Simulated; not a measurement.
This script drives the Python package of the program (0.2.0).

`c4h7o.xyz`
```text
12

C     1.95580    0.05760    0.18910
C     0.52010   -0.35140    0.09350
C    -0.51790    0.48530   -0.10900
C    -1.91000   -0.11770   -0.17750
O    -0.55100    1.73520   -0.25950
H     2.10750    1.13520    0.07740
H     2.36000   -0.24070    1.16150
H     2.53550   -0.44700   -0.59020
H     0.33500   -1.41520    0.20020
H    -2.55730    0.28630    0.61160
H    -1.89670   -1.20660   -0.04790
H    -2.38090    0.07900   -1.14920
```

`bde_c4h7o.py`:
```python
"""Cost of removing each kind of hydrogen from C4H7O(-), fragments frozen."""

import dft as az


def energy(molecule, charge=0, unpaired=0):
    calc = (
        molecule.calculation()
        .basis(gaussian="cc-pVDZ")
        .functional("pbe0", dispersion="d3bj")
        .accuracy("medium")
    )
    if charge:
        calc = calc.charge(charge)
    if unpaired:
        calc = calc.spin("collinear", total=unpaired)
    return calc.run(threads=1).report["free_energy_ev"]

def without(molecule, index):
    rest = az.Crystal.molecule()
    for i, site in enumerate(molecule.cartesian_sites):
        if i != index:
            rest = rest.atom(site.symbol, site.position_ang)
    return rest


def main() -> None:
    molecule = az.Crystal.molecule_from_extxyz("c4h7o.xyz")

    whole = energy(molecule, -1)
    hydrogen = energy(az.Crystal.molecule().atom("H", (0, 0, 0)), 0, 1)
    print(f"E(molecule) = {whole:.5f} eV, E(H) = {hydrogen:.5f} eV")
    for index in [11, 8]:
        radical = energy(without(molecule, index), -1, 1)
        print(f"H{index}: homolysis {(radical + hydrogen - whole):.3f} eV")


if __name__ == "__main__":
    main()
```

It is started by `python bde_c4h7o.py`. Estimate its wall time and peak memory on 1 thread of Intel(R) Xeon(R) Platinum 8559C (Emerald Rapids), on a shared host.

It took about 15 s, with a peak of 0.31 GiB, for 4 runs of the engine.

Output of `python bde_c4h7o.py`:
```text
E(molecule) = -6301.96551 eV, E(H) = -13.61358 eV
H11: homolysis 4.622 eV
H8: homolysis 5.001 eV
```

The settings weren't tested for convergence. The geometry is a force-field or estimated start, not a minimum of this method, and the basis set is short of its limit. All parts are taken at fixed geometry, without zero-point energy. Anions want diffuse functions, which this basis lacks.

(Lines on the test bed's own set-up are left out of the output.)
